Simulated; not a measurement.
# SiGeW3: what a guessed cell relaxes into, part 2 of 4

The task: take a trial cell of SiGeW3 to zero force and stress.

DFT PBE, scalar-relativistic, plane waves, PAW. The steps go on from the part before.

### Step 3. A loose first relaxation

Changes to input.yaml since step 2:

```diff
@@ -24 +24,6 @@
   eigenvalues: true
+relax:
+  adjacent_minimum: "off"
+  f_tol: 0.04
+  max_steps: 70
+  cell: { stress_tol: 0.4 }
```

On the command line:

```
$ dft run input.yaml --threads 1 --pin off --max-ram 2560MiB --backend cpu --events-out ev --progress --plain --runs-dir out
```

The log of the run:

```text
Warning: RAYON_NUM_THREADS=1 ignored (pool sized by the plan → 1); use --threads N
Engine: dft, aarch64-unknown-linux-gnu
Pseudopotentials: kind: paw
Pseudopotential: Si, paw, valence charge 4, recommended cutoff 420 eV (normal), Si.paw
Pseudopotential: Ge, paw, valence charge 14, recommended cutoff 420 eV (normal), Ge.paw
Pseudopotential: W, paw, valence charge 14, recommended cutoff 420 eV (normal), W.paw
Functional definition: PBE
  parameter kappa = 0.804
  parameter beta = 0.06672455060314922
  exchange = pbe_x(kappa = kappa, mu = beta*pi^2/3)
  correlation = pbe_c(beta = beta)
Crystal: 5 atoms, lattice volume = 96.015 Å³
Basis set: ecut = 420 eV, 1863 PW (Γ), exchange–correlation on 64×64×64 points (8 copies of the dense FFT grid, shifted against one another)
Bands: 36, of which v1, the nominal top of the filled ones, is band 30 counted from 1 (29 counted from 0)
Symmetry: 8 space group operations
Space group: P4mm (ITA 99), of the structure as read, at distance tolerance 4.6e-5 Å
k-points: 18 of 64 (time reversal used)
Non-local potential: Si, projectors of the file, l = 0: 2, l = 1: 2, l = 2: 2
Non-local potential: Ge, projectors of the file, l = 0: 2, l = 1: 2, l = 2: 3, l = 3: 1
Non-local potential: W, projectors of the file, l = 0: 3, l = 1: 2, l = 2: 2, l = 3: 1
PAW form: soft (Blöchl's): semilocal exchange-correlation on the pseudo side does not see the compensation charge
PAW one-centre angular grid: Si, 110 points (default); XC on 64 Gauss nodes
PAW one-centre angular grid: Ge, 590 points (default); XC on 64 Gauss nodes
PAW one-centre angular grid: W, 590 points (default); XC on 64 Gauss nodes
Initial density: superposition of atomic densities (neutral atoms: chi_scale 0, normalization atom), corrected by the library's trained network
Initial wavefunctions: pseudopotential atomic-orbital guess
Functional: x = pbe(κ = 0.804, μ = 0.2195149727645171), c = pbe(β = 0.06672455060314922)
SCF iter   1: F=—  HF=-36073.034786 eV  |F-HF|=—  |Δ(HF+E_count)|=         —  Δρ=1.28e-2  dr2=1.30e-1  ethr=1.77e-3  ⟨swp⟩=5.7  Hψ=2613  notcnv=0
preconditioner: auto → Kerker (q_TF=auto, 2.523 Å⁻¹)  [metal: Δε(μ)=0.020 eV  Ē_g=5.392 eV  σ=0.100 eV  W_gap=0.11  n_scr=26 (ndim 8)  ℏωp=19.3 eV  f_vac=0.000  D(μ)=5.03/eV (n_scr^D=40)]
SCF iter   2: F=—  HF=-36073.018406 eV  |F-HF|=—  |Δ(HF+E_count)|=   1.64e-2  Δρ=6.93e-3  dr2=4.06e-2  ethr=2.16e-4  ⟨swp⟩=1.0  Hψ=792  notcnv=0
SCF iter   3: F=—  HF=-36073.011779 eV  |F-HF|=—  |Δ(HF+E_count)|=   6.63e-3  Δρ=9.18e-4  dr2=1.55e-3  ethr=6.76e-5  ⟨swp⟩=2.0  Hψ=805  notcnv=0
SCF iter   4: F=—  HF=-36073.011773 eV  |F-HF|=—  |Δ(HF+E_count)|=   6.70e-6  Δρ=4.60e-4  dr2=2.31e-4  ethr=2.59e-6  ⟨swp⟩=2.0  Hψ=965  notcnv=0
SCF iter   5: F=—  HF=-36073.011615 eV  |F-HF|=—  |Δ(HF+E_count)|=   1.57e-4  Δρ=1.75e-4  dr2=3.32e-5  ethr=3.86e-7  ⟨swp⟩=2.0  Hψ=957  notcnv=0
SCF iter   6: F=—  HF=-36073.011582 eV  |F-HF|=—  |Δ(HF+E_count)|=   3.38e-5  Δρ=4.81e-5  dr2=4.23e-6  ethr=5.53e-8  ⟨swp⟩=2.0  Hψ=961  notcnv=0  defer=1
SCF iter   7: F=—  HF=-36073.011582 eV  |F-HF|=—  |Δ(HF+E_count)|=   6.97e-7  Δρ=1.51e-5  dr2=4.16e-7  ethr=7.05e-9  ⟨swp⟩=2.0  Hψ=876  notcnv=0  defer=1
SCF iter   8: F=-36073.011582 eV  HF=-36073.011582 eV  |F-HF|=1.81e-9  |Δ(HF+E_count)|=   7.38e-8  Δρ=4.16e-6  dr2=2.70e-8  ethr=1.67e-10  ⟨swp⟩=8.3  Hψ=2539  notcnv=0
SCF 1 converged in 8 iterations: F = -36073.011582 eV  dr2 = 2.70e-8
relax step   1: F+E_penalty+E_count = -36073.01158247 eV  Δ(F+E_penalty+E_count) = +0.000e0 eV  max|allowed force component| = 2.323e1 eV/Å  Δτ_max = 0.0000 Å  P = +36.321 GPa  Ω = 96.015 Å³  (8 SCF iters, dr2 threshold 1.00e-7 eV, accepted)
Crystal: 5 atoms, lattice volume = 99.139 Å³
Basis set: ecut = 420 eV, 1929 PW (Γ), exchange–correlation on 64×64×64 points (8 copies of the dense FFT grid, shifted against one another)
Initial density: handed on by an earlier stage of this run
Initial wavefunctions: those handed on with the density
iter 1 solved again at ethr=2.56e-3 eV; its pass at ethr=3.10e-3 eV (dr2=1.54e0 eV) is discarded
SCF iter   1: F=—  HF=-36077.506771 eV  |F-HF|=—  |Δ(HF+E_count)|=         —  Δρ=2.63e-2  dr2=1.55e0  ethr=2.56e-3  ⟨swp⟩=1.0  Hψ=3353  notcnv=0
preconditioner: auto → Kerker (q_TF=auto, 2.509 Å⁻¹)  [metal: Δε(μ)=0.023 eV  Ē_g=5.348 eV  σ=0.100 eV  W_gap=0.13  n_scr=26 (ndim 8)  ℏωp=19.0 eV  f_vac=0.000  D(μ)=5.81/eV (n_scr^D=56)]
SCF iter   2: F=—  HF=-36077.295351 eV  |F-HF|=—  |Δ(HF+E_count)|=   2.11e-1  Δρ=1.31e-2  dr2=4.02e-1  ethr=2.56e-3  ⟨swp⟩=2.0  Hψ=740  notcnv=0
SCF iter   3: F=—  HF=-36077.211578 eV  |F-HF|=—  |Δ(HF+E_count)|=   8.38e-2  Δρ=1.82e-3  dr2=6.73e-3  ethr=6.71e-4  ⟨swp⟩=2.1  Hψ=981  notcnv=0
SCF iter   4: F=—  HF=-36077.210920 eV  |F-HF|=—  |Δ(HF+E_count)|=   6.58e-4  Δρ=7.78e-4  dr2=5.71e-4  ethr=1.12e-5  ⟨swp⟩=2.1  Hψ=1102  notcnv=0
SCF iter   5: F=—  HF=-36077.210539 eV  |F-HF|=—  |Δ(HF+E_count)|=   3.82e-4  Δρ=3.12e-4  dr2=1.35e-4  ethr=9.51e-7  ⟨swp⟩=2.0  Hψ=950  notcnv=0
SCF iter   6: F=—  HF=-36077.210495 eV  |F-HF|=—  |Δ(HF+E_count)|=   4.40e-5  Δρ=1.08e-4  dr2=2.20e-5  ethr=2.24e-7  ⟨swp⟩=2.0  Hψ=939  notcnv=0
SCF iter   7: F=—  HF=-36077.210497 eV  |F-HF|=—  |Δ(HF+E_count)|=   2.59e-6  Δρ=2.94e-5  dr2=2.00e-6  ethr=3.66e-8  ⟨swp⟩=2.1  Hψ=863  notcnv=0
SCF iter   8: F=-36077.210497 eV  HF=-36077.210497 eV  |F-HF|=1.06e-8  |Δ(HF+E_count)|=   2.05e-7  Δρ=9.30e-6  dr2=1.42e-7  ethr=8.33e-10  ⟨swp⟩=7.7  Hψ=2586  notcnv=0
SCF 2 converged in 8 iterations: F = -36077.210497 eV  dr2 = 1.42e-7
relax step   2: F+E_penalty+E_count = -36077.21049737 eV  Δ(F+E_penalty+E_count) = -4.199e0 eV  max|allowed force component| = 5.664e0 eV/Å  Δτ_max = 0.1947 Å  P = +18.198 GPa  Ω = 99.139 Å³  energy of the carried Pulay correction = -1.050e-3 eV  (8 SCF iters, dr2 threshold 5.00e-7 eV, accepted)
Crystal: 5 atoms, lattice volume = 105.032 Å³
Basis set: ecut = 420 eV, 2057 PW (Γ), exchange–correlation on 64×64×64 points (8 copies of the dense FFT grid, shifted against one another)
iter 1 solved again at ethr=2.31e-3 eV; its pass at ethr=3.10e-3 eV (dr2=1.38e0 eV) is discarded
SCF iter   1: F=—  HF=-36079.071322 eV  |F-HF|=—  |Δ(HF+E_count)|=         —  Δρ=2.53e-2  dr2=1.38e0  ethr=2.31e-3  ⟨swp⟩=1.0  Hψ=3712  notcnv=0
preconditioner: auto → Kerker (q_TF=auto, 2.485 Å⁻¹)  [metal: Δε(μ)=0.025 eV  Ē_g=4.999 eV  σ=0.100 eV  W_gap=0.14  n_scr=26 (ndim 8)  ℏωp=18.5 eV  f_vac=0.000  D(μ)=7.48/eV (n_scr^D=80)]
SCF iter   2: F=—  HF=-36078.921855 eV  |F-HF|=—  |Δ(HF+E_count)|=   1.49e-1  Δρ=1.34e-2  dr2=3.70e-1  ethr=2.29e-3  ⟨swp⟩=1.9  Hψ=689  notcnv=0
SCF iter   3: F=—  HF=-36078.863742 eV  |F-HF|=—  |Δ(HF+E_count)|=   5.81e-2  Δρ=2.84e-3  dr2=1.49e-2  ethr=6.17e-4  ⟨swp⟩=2.2  Hψ=940  notcnv=0
SCF iter   4: F=—  HF=-36078.861397 eV  |F-HF|=—  |Δ(HF+E_count)|=   2.34e-3  Δρ=1.28e-3  dr2=2.47e-3  ethr=2.48e-5  ⟨swp⟩=2.1  Hψ=1040  notcnv=0
SCF iter   5: F=—  HF=-36078.859931 eV  |F-HF|=—  |Δ(HF+E_count)|=   1.47e-3  Δρ=4.90e-4  dr2=3.94e-4  ethr=4.12e-6  ⟨swp⟩=2.0  Hψ=967  notcnv=0
SCF iter   6: F=—  HF=-36078.859933 eV  |F-HF|=—  |Δ(HF+E_count)|=   1.96e-6  Δρ=2.13e-4  dr2=8.66e-5  ethr=6.56e-7  ⟨swp⟩=2.2  Hψ=927  notcnv=0
SCF iter   7: F=—  HF=-36078.859931 eV  |F-HF|=—  |Δ(HF+E_count)|=   2.10e-6  Δρ=5.64e-5  dr2=7.75e-6  ethr=1.44e-7  ⟨swp⟩=2.0  Hψ=851  notcnv=0
SCF iter   8: F=-36078.859932 eV  HF=-36078.859932 eV  |F-HF|=3.09e-8  |Δ(HF+E_count)|=   1.15e-6  Δρ=1.76e-5  dr2=4.61e-7  ethr=8.33e-10  ⟨swp⟩=5.4  Hψ=2814  notcnv=0
SCF 3 converged in 8 iterations: F = -36078.859932 eV  dr2 = 4.61e-7
relax step   3: F+E_penalty+E_count = -36078.85993225 eV  Δ(F+E_penalty+E_count) = -1.649e0 eV  max|allowed force component| = 3.062e0 eV/Å  Δτ_max = 0.1982 Å  P = +2.064 GPa  Ω = 105.032 Å³  energy of the carried Pulay correction = -2.942e-3 eV  (8 SCF iters, dr2 threshold 5.00e-7 eV, accepted)
[... from here on, the SCF cycles and remarks between the steps are left out ...]
relax step   4: F+E_penalty+E_count = -36080.26202477 eV  Δ(F+E_penalty+E_count) = -1.402e0 eV  max|allowed force component| = 1.304e0 eV/Å  Δτ_max = 0.1950 Å  P = -2.213 GPa  Ω = 104.246 Å³  energy of the carried Pulay correction = -2.696e-3 eV  (8 SCF iters, dr2 threshold 5.00e-7 eV, accepted)
relax step   5: F+E_penalty+E_count = -36080.52306906 eV  Δ(F+E_penalty+E_count) = -2.610e-1 eV  max|allowed force component| = 2.031e0 eV/Å  Δτ_max = 0.1951 Å  P = -0.572 GPa  Ω = 101.700 Å³  energy of the carried Pulay correction = -1.886e-3 eV  (8 SCF iters, dr2 threshold 5.00e-7 eV, accepted)
relax step   6: F+E_penalty+E_count = -36080.96215952 eV  Δ(F+E_penalty+E_count) = -4.391e-1 eV  max|allowed force component| = 6.775e-1 eV/Å  Δτ_max = 0.1098 Å  P = -0.697 GPa  Ω = 102.714 Å³  energy of the carried Pulay correction = -2.211e-3 eV  (7 SCF iters, dr2 threshold 5.00e-7 eV, accepted)
relax step   7: F+E_penalty+E_count = -36081.09863483 eV  Δ(F+E_penalty+E_count) = -1.365e-1 eV  max|allowed force component| = 4.870e-1 eV/Å  Δτ_max = 0.0412 Å  P = +1.447 GPa  Ω = 102.362 Å³  energy of the carried Pulay correction = -2.099e-3 eV  (6 SCF iters, dr2 threshold 5.00e-7 eV, accepted)
relax step   8: F+E_penalty+E_count = -36081.17378369 eV  Δ(F+E_penalty+E_count) = -7.515e-2 eV  max|allowed force component| = 4.337e-1 eV/Å  Δτ_max = 0.0191 Å  P = +0.642 GPa  Ω = 102.666 Å³  energy of the carried Pulay correction = -2.196e-3 eV  (6 SCF iters, dr2 threshold 5.00e-7 eV, accepted)
relax step   9: F+E_penalty+E_count = -36081.39911962 eV  Δ(F+E_penalty+E_count) = -2.253e-1 eV  max|allowed force component| = 8.744e-1 eV/Å  Δτ_max = 0.0717 Å  P = -0.920 GPa  Ω = 100.623 Å³  energy of the carried Pulay correction = -1.537e-3 eV  (8 SCF iters, dr2 threshold 5.00e-7 eV, accepted)
relax step  10: F+E_penalty+E_count = -36081.80825564 eV  Δ(F+E_penalty+E_count) = -4.091e-1 eV  max|allowed force component| = 6.143e-1 eV/Å  Δτ_max = 0.1098 Å  P = -1.423 GPa  Ω = 96.005 Å³  energy of the carried Pulay correction = +3.588e-6 eV  (7 SCF iters, dr2 threshold 5.00e-7 eV, accepted)
relax step  11: F+E_penalty+E_count = -36081.98381425 eV  Δ(F+E_penalty+E_count) = -1.756e-1 eV  max|allowed force component| = 1.170e0 eV/Å  Δτ_max = 0.1943 Å  P = +2.222 GPa  Ω = 89.661 Å³  energy of the carried Pulay correction = +2.245e-3 eV  (8 SCF iters, dr2 threshold 5.00e-7 eV, accepted)
relax step  12: F+E_penalty+E_count = -36082.07538143 eV  Δ(F+E_penalty+E_count) = -9.157e-2 eV  max|allowed force component| = 3.456e-1 eV/Å  Δτ_max = 0.0466 Å  P = +2.297 GPa  Ω = 88.324 Å³  energy of the carried Pulay correction = +2.737e-3 eV  (7 SCF iters, dr2 threshold 5.00e-7 eV, accepted)
relax step  13: F+E_penalty+E_count = -36082.04054624 eV  Δ(F+E_penalty+E_count) = +3.484e-2 eV  max|allowed force component| = 6.224e-1 eV/Å  Δτ_max = 0.0798 Å  P = -2.543 GPa  Ω = 92.161 Å³  energy of the carried Pulay correction = +1.344e-3 eV  (7 SCF iters, dr2 threshold 5.00e-7 eV, rejected (line search))
relax step  14: F+E_penalty+E_count = -36082.09353534 eV  Δ(F+E_penalty+E_count) = -1.815e-2 eV  max|allowed force component| = 2.269e-1 eV/Å  Δτ_max = 0.0158 Å  P = -0.638 GPa  Ω = 89.884 Å³  energy of the carried Pulay correction = +2.164e-3 eV  (10 SCF iters, accepted)
relax step  15: F+E_penalty+E_count = -36082.09507813 eV  Δ(F+E_penalty+E_count) = -1.543e-3 eV  max|allowed force component| = 1.677e-1 eV/Å  Δτ_max = 0.0418 Å  P = +0.615 GPa  Ω = 89.819 Å³  energy of the carried Pulay correction = +2.187e-3 eV  (7 SCF iters, dr2 threshold 5.00e-7 eV, accepted)
relax step  16: F+E_penalty+E_count = -36082.09839892 eV  Δ(F+E_penalty+E_count) = -3.321e-3 eV  max|allowed force component| = 2.295e-2 eV/Å  Δτ_max = 0.0204 Å  P = -0.193 GPa  Ω = 89.833 Å³  energy of the carried Pulay correction = +2.182e-3 eV  (6 SCF iters, dr2 threshold 5.00e-7 eV, accepted)
relax step  17: F+E_penalty+E_count = -36082.50387209 eV  Δ(F+E_penalty+E_count) = -4.055e-1 eV  max|allowed force component| = 1.301e-1 eV/Å  Δτ_max = 0.0000 Å  P = +4.671 GPa  Ω = 89.833 Å³  stress off target by 1.36e1 GPa  SCF on the basis re-selected at this cell (its energy is not comparable with the rows above)  (7 SCF iters)
relax step  18: F+E_penalty+E_count = -36082.68646086 eV  Δ(F+E_penalty+E_count) = -1.826e-1 eV  max|allowed force component| = 2.354e-1 eV/Å  Δτ_max = 0.0253 Å  P = +1.550 GPa  Ω = 91.327 Å³  energy of the carried Pulay correction = -3.998e-4 eV  (7 SCF iters, dr2 threshold 5.00e-7 eV, accepted)
relax step  19: F+E_penalty+E_count = -36082.72414040 eV  Δ(F+E_penalty+E_count) = -3.768e-2 eV  max|allowed force component| = 1.133e-1 eV/Å  Δτ_max = 0.0066 Å  P = +0.495 GPa  Ω = 91.751 Å³  energy of the carried Pulay correction = -4.939e-4 eV  (7 SCF iters, dr2 threshold 5.00e-7 eV, accepted)
relax step  20: F+E_penalty+E_count = -36082.73070321 eV  Δ(F+E_penalty+E_count) = -6.563e-3 eV  max|allowed force component| = 5.585e-2 eV/Å  Δτ_max = 0.0142 Å  P = -0.394 GPa  Ω = 92.245 Å³  energy of the carried Pulay correction = -6.282e-4 eV  (7 SCF iters, dr2 threshold 5.00e-7 eV, accepted)
relax step  21: F+E_penalty+E_count = -36082.73366386 eV  Δ(F+E_penalty+E_count) = -2.961e-3 eV  max|allowed force component| = 4.500e-2 eV/Å  Δτ_max = 0.0086 Å  P = -0.255 GPa  Ω = 92.152 Å³  energy of the carried Pulay correction = -5.867e-4 eV  (7 SCF iters, dr2 threshold 5.00e-7 eV, accepted)
relax step  22: F+E_penalty+E_count = -36082.73406770 eV  Δ(F+E_penalty+E_count) = -4.038e-4 eV  max|allowed force component| = 1.502e-2 eV/Å  Δτ_max = 0.0059 Å  P = -0.059 GPa  Ω = 92.079 Å³  energy of the carried Pulay correction = -5.646e-4 eV  (6 SCF iters, dr2 threshold 1.27e-7 eV, accepted)
Basis set: ecut = 420 eV, 1807 PW (Γ), exchange–correlation on 50×50×96 points (8 copies of the dense FFT grid, shifted against one another)
iter 1 solved again at ethr=1.20e-7 eV; its pass at ethr=3.10e-3 eV (dr2=7.21e-5 eV) is discarded
SCF iter   1: F=—  HF=-36082.732835 eV  |F-HF|=—  |Δ(HF+E_count)|=         —  Δρ=9.22e-4  dr2=1.88e-5  ethr=1.20e-7  ⟨swp⟩=3.9  Hψ=4391  notcnv=0
preconditioner: auto → LDOS  [metal: Δε(μ)=0.033 eV  Ē_g=5.447 eV  σ=0.100 eV  W_gap=0.18  n_scr=28 (ndim 8)  ℏωp=19.7 eV  f_vac=0.016  D(μ)=6.28/eV (n_scr^D=58)  β→1.0]
SCF iter   2: F=—  HF=-36082.735291 eV  |F-HF|=—  |Δ(HF+E_count)|=   2.46e-3  Δρ=1.92e-5  dr2=3.87e-7  ethr=3.14e-8  ⟨swp⟩=2.0  Hψ=945  notcnv=0
SCF iter   3: F=—  HF=-36082.735284 eV  |F-HF|=—  |Δ(HF+E_count)|=   7.18e-6  Δρ=1.73e-5  dr2=2.23e-7  ethr=6.45e-10  ⟨swp⟩=2.0  Hψ=1017  notcnv=0
SCF iter   4: F=—  HF=-36082.735284 eV  |F-HF|=—  |Δ(HF+E_count)|=   2.11e-7  Δρ=6.47e-6  dr2=3.35e-8  ethr=3.72e-10  ⟨swp⟩=2.0  Hψ=961  notcnv=0
SCF iter   5: F=—  HF=-36082.735284 eV  |F-HF|=—  |Δ(HF+E_count)|=   2.42e-8  Δρ=1.89e-6  dr2=3.77e-9  ethr=5.58e-11  ⟨swp⟩=2.0  Hψ=972  notcnv=0
SCF iter   6: F=-36082.735284 eV  HF=-36082.735284 eV  |F-HF|=3.93e-10  |Δ(HF+E_count)|=   2.39e-9  Δρ=4.45e-7  dr2=4.25e-10  ethr=5.33e-12  ⟨swp⟩=5.5  Hψ=2241  notcnv=0
SCF 23 converged in 6 iterations: F = -36082.735284 eV  dr2 = 4.25e-10
relax step  23: F+E_penalty+E_count = -36082.73528406 eV  Δ(F+E_penalty+E_count) = -1.216e-3 eV  max|allowed force component| = 1.509e-2 eV/Å  Δτ_max = 0.0000 Å  P = -0.046 GPa  Ω = 92.079 Å³  stress off target by 5.14e-2 GPa  SCF on the basis re-selected at this cell (its energy is not comparable with the rows above)  (6 SCF iters)
basis re-selected at this cell: Δ(F+E_penalty+E_count) = -1.216e-3 eV, ΔP = +0.013 GPa vs the last step (what re-selecting the basis moved, of the pressure what is left beyond the Pulay correction that the steps carried, after the strain that the cell walked since its last selection, with what the two solves' SCF thresholds leave and, on support functions, any second-order correction that the steps lacked; it is no measure of the basis error at this ecutwfc). The dense FFT grid was sized anew with the basis: this SCF ran on 25×25×48 points, the steps before it on 27×27×45, so part of this shift can come from that change (see relax.cell in the input reference). This SCF's stress stands 5.14e-2 GPa from its target on what of the cell is left free (relax.cell.stress_tol is 4.00e-1 GPa) and its largest allowed force component is 1.51e-2 eV/Å (relax.f_tol is 4.00e-2 eV/Å): within both
SCF converged after 6 iterations
Free energy (F): -36082.735284 eV
Harris-Foulkes:  -36082.735284 eV  (|F-HF|=3.93e-10)
Internal energy: -36082.703885 eV  (E = F + TS)
E sigma→0 (E₀):  -36082.719585 eV
Entropy (-TS):   -0.031399 eV (-6.280 meV/atom)
Fermi energy:    14.826803 eV
--- Per-component energies (eV) ---
  E_band       = -580.643793
  E_kinetic    = 1502.723669
  E_local      = -5748.240757  (includes V_loc(G=0)·N_el)
  E_nonlocal   = 447.936894
  E_hartree    = 2366.652988
  E_xc         = -930.168818
  E_vxc        = -825.970215  (∫ρ·V_xc dr)
  E_paw        = -28220.443572  (= ΣΔE_a)
  E_vpaw       = -690.399385  (= ΣTr[D̂ρ^β])
  E_aug_tail   = 0.000156  (compensation charges beyond the density's cutoff)
  E_ewald      = -5501.164445
  E_smearing   = -0.031399  (= −TS)
  E_closure    = 0.000000  (closes the sum)
  Σ components = -36082.735284   (vs F -36082.735284, Δ=0.00e0)
--- Forces (eV/Å), atoms counted from 1 ---
  atom   1  Si    -0.00000000     0.00000000     0.00057510
  atom   2  Ge    -0.00000000    -0.00000000     0.01509133
  atom   3  W      0.00000000     0.00000000    -0.00545590
  atom   4  W     -0.00000000    -0.00000000    -0.00545590
  atom   5  W     -0.00000000     0.00000000    -0.00475872
  max |Σ_I F_I| component: 4.09e-6 eV/Å
--- Stress (GPa, compression-positive) ---
       -0.043225      -0.000000      -0.000000
       -0.000000      -0.043225       0.000000
       -0.000000       0.000000      -0.051366
  P = ⅓ Tr σ = -0.0459 GPa (-0.459 kbar)
--- Band table (eV; the first three rows and the last of 18) ---
  k-point 0: bands = ["-59.2333", "-59.1540", "-58.9169", "-24.0076", "-24.0076", "-23.6432", "-23.5288", "-23.5288", "-23.2244", "-23.1565", "-22.7013", "-22.7013", "-9.1380", "-9.1170", "-9.0664", "-9.0664", "-9.0539", "3.8141", "5.8903", "8.2518", "9.3226", "10.4691", "11.1885", "11.1885", "11.4798", "12.2329", "13.0760", "14.2185", "15.0564", "15.0564", "15.6103", "15.6103", "16.6710", "17.7239", "17.7239", "17.8398"]
  k-point 1: bands = ["-59.2333", "-59.1540", "-58.9169", "-24.0076", "-24.0076", "-23.6422", "-23.5288", "-23.5288", "-23.2255", "-23.1565", "-22.7013", "-22.7013", "-9.1380", "-9.1170", "-9.0665", "-9.0665", "-9.0536", "3.9675", "5.6035", "8.3638", "9.1372", "10.4694", "11.2334", "11.2334", "11.4982", "12.6298", "13.1094", "14.2171", "14.8128", "14.8128", "15.6950", "15.6950", "16.5360", "17.6479", "17.6479", "18.0071"]
  k-point 2: bands = ["-59.2333", "-59.1540", "-58.9169", "-24.0076", "-24.0076", "-23.6412", "-23.5288", "-23.5288", "-23.2266", "-23.1565", "-22.7013", "-22.7013", "-9.1380", "-9.1170", "-9.0665", "-9.0665", "-9.0533", "4.1847", "5.2638", "8.5219", "8.9217", "10.4697", "11.2810", "11.2810", "11.5169", "12.8451", "13.3455", "14.2157", "14.6147", "14.6147", "15.7342", "15.7342", "16.4098", "17.6117", "17.6117", "18.1911"]
  k-point 17: bands = ["-59.2270", "-59.0360", "-59.0360", "-24.2417", "-24.2069", "-23.6368", "-23.6368", "-23.3116", "-23.2729", "-23.2729", "-22.5730", "-22.5561", "-9.1244", "-9.1183", "-9.0689", "-9.0689", "-9.0450", "6.1382", "6.8682", "9.6144", "9.6144", "11.4369", "11.7330", "11.7485", "11.7485", "12.2442", "12.4523", "12.4523", "14.2549", "14.7448", "14.7448", "15.4592", "15.9192", "15.9469", "15.9469", "18.1894"]
--- Relaxed structure (21 steps of the walk, 20 accepted, 2 SCFs on fresh bases) ---
  F+E_penalty+E_count = -36082.73528406 eV   max|allowed force component| = 1.509e-2 eV/Å   (the final SCF, on the basis selected at the relaxed cell)
  cell:  # Å, volume = 92.0788 Å³
    - [3.654332383941572, 2.2704358837161912e-33, -9.578401384427682e-32]
    - [1.5136239224774609e-33, 3.654332383941572, 0.0]
    - [-1.0102538194237299e-31, 0.0, 6.895145507270401]
  atoms:
    - { symbol: Si, position: [-1.184667551947792e-32, -1.0542197943230523e-81, 0.513909699238156] }
    - { symbol: Ge, position: [0.49999999999999994, 0.49999999999999994, 0.11584207533870206] }
    - { symbol: W, position: [0.49999999999999994, 4.2764235361475116e-50, 0.8230867722983762] }
    - { symbol: W, position: [-6.698849687287604e-34, 0.49999999999999994, 0.8230867722983762] }
    - { symbol: W, position: [0.49999999999999994, 0.49999999999999994, 0.4905340008263895] }
```

Run time: 1.9 min. Hardware: 1 thread of Arm Neoverse V2, shared host; peak memory 0.37 GiB.

The steps of the relaxation:

| step | E - E(step 1) (eV/cell) | largest force component (eV/Å) | pressure (GPa) | volume (Å³) |
| --- | --- | --- | --- | --- |
| 1 | 0.0000 | 23.2299 | 36.32 | 96.02 |
| 2 | -4.1989 | 5.6645 | 18.20 | 99.14 |
| 3 | -5.8484 | 3.0624 | 2.06 | 105.03 |
| 4 | -7.2504 | 1.3036 | -2.21 | 104.25 |
| 5 | -7.5115 | 2.0310 | -0.57 | 101.70 |
| 6 | -7.9506 | 0.6775 | -0.70 | 102.71 |
| 7 | -8.0871 | 0.4870 | 1.45 | 102.36 |
| 8 | -8.1622 | 0.4337 | 0.64 | 102.67 |
| 9 | -8.3875 | 0.8744 | -0.92 | 100.62 |
| 10 | -8.7967 | 0.6143 | -1.42 | 96.00 |
| 11 | -8.9722 | 1.1704 | 2.22 | 89.66 |
| 12 | -9.0638 | 0.3456 | 2.30 | 88.32 |
| 13 | -9.0290 | 0.6224 | -2.54 | 92.16 |
| 14 | -9.0820 | 0.2269 | -0.64 | 89.88 |
| 15 | -9.0835 | 0.1677 | 0.62 | 89.82 |
| 16 | -9.0868 | 0.0230 | -0.19 | 89.83 |
| 17 | -9.4923 | 0.1301 | 4.67 | 89.83 |
| 18 | -9.6749 | 0.2354 | 1.55 | 91.33 |
| 19 | -9.7126 | 0.1133 | 0.50 | 91.75 |
| 20 | -9.7191 | 0.0558 | -0.39 | 92.24 |
| 21 | -9.7221 | 0.0450 | -0.26 | 92.15 |
| 22 | -9.7225 | 0.0150 | -0.06 | 92.08 |
| 23 | -9.7237 | 0.0151 | -0.05 | 92.08 |

Step 1 is the start. Steps 17, 23 each repeat the geometry before them on a plane-wave basis chosen anew, so the energy can jump there without any move. Step 13 was tried and not accepted.

|  | before | after | change |
| --- | --- | --- | --- |
| a (Å) | 4.499 | 3.654 | -18.8 % |
| b (Å) | 4.499 | 3.654 | -18.8 % |
| c (Å) | 4.745 | 6.895 | +45.3 % |
| volume (Å³/atom) | 19.20 | 18.42 | -4.1 % |
| shortest distance (Å) | 1.896 | 2.584 | +36.2 % |
| space group (0.01 Å) | P4mm | P4mm | same |

Forces and stress were held to the start's 8 operations: a distortion of lower symmetry was not tested.

[end of part 2 of 4]
